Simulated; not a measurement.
# Ti2Se: the cost of one run

Method: DFT PBE, scalar-relativistic, plane waves, PAW.

**1. The structure to begin with**

The structure is tetragonal, space group P4/mmm (No. 123). The conventional cell has a = 4.350 Å, b = 4.350 Å, c = 2.866 Å, α = 90.00°, β = 90.00°, γ = 90.00°. Around Ti (site symmetry mmm) lie 4 Se at 2.60 Å and 2 Ti at 2.87 Å. Around Se (site symmetry 4/mmm) lie 8 Ti at 2.60 Å and 2 Se at 2.87 Å.

Coordinates:

```
CELL_PARAMETERS angstrom
4.35001 0.00000 0.00000
0.00000 4.35001 0.00000
0.00000 0.00000 2.86560
ATOMIC_POSITIONS crystal
Ti 0.00000 0.50000 0.50000
Ti 0.50000 0.00000 0.50000
Se 0.00000 0.00000 0.00000
```

This is candidate A: Hg2Rh type (P4/mmm, No. 123).

(A quick probe on a coarse mesh, which set the mesh and smearing, is not shown.)

**3. A loose first relaxation (candidate A)**

File input.yaml:

```yaml
crystal:
  lattice:
    - [4.3500113993, 0.0, 0.0]
    - [0.0, 4.3500113993, 0.0]
    - [0.0, 0.0, 2.8655974896]
  atoms:
    - { symbol: Ti, position: [0.0, 0.5, 0.5] }
    - { symbol: Ti, position: [0.5, 0.0, 0.5] }
    - { symbol: Se, position: [0.0, 0.0, 0.0] }
basis:
  ecutwfc: 420
kpoints:
  mp_grid: { grid: [4, 4, 6] }
hamiltonian:
  xc: pbe
scf:
  occupations: { method: gaussian, width: 0.1 }
  lower_state_search: "off"
output:
  forces: true
  stress: true
  eigenvalues: true
relax:
  adjacent_minimum: "off"
  f_tol: 0.04
  max_steps: 70
  cell: { stress_tol: 0.4 }
```

Run with:

```
dft run input.yaml --threads 1 --pin off --max-ram 2560MiB --backend cpu --events-out ev --progress --plain --runs-dir out
```

**Question.** How long does this run take on 1 thread of Arm Neoverse V2, shared host, and how much memory does it need?

About 14 s, with a peak of 0.34 GiB.
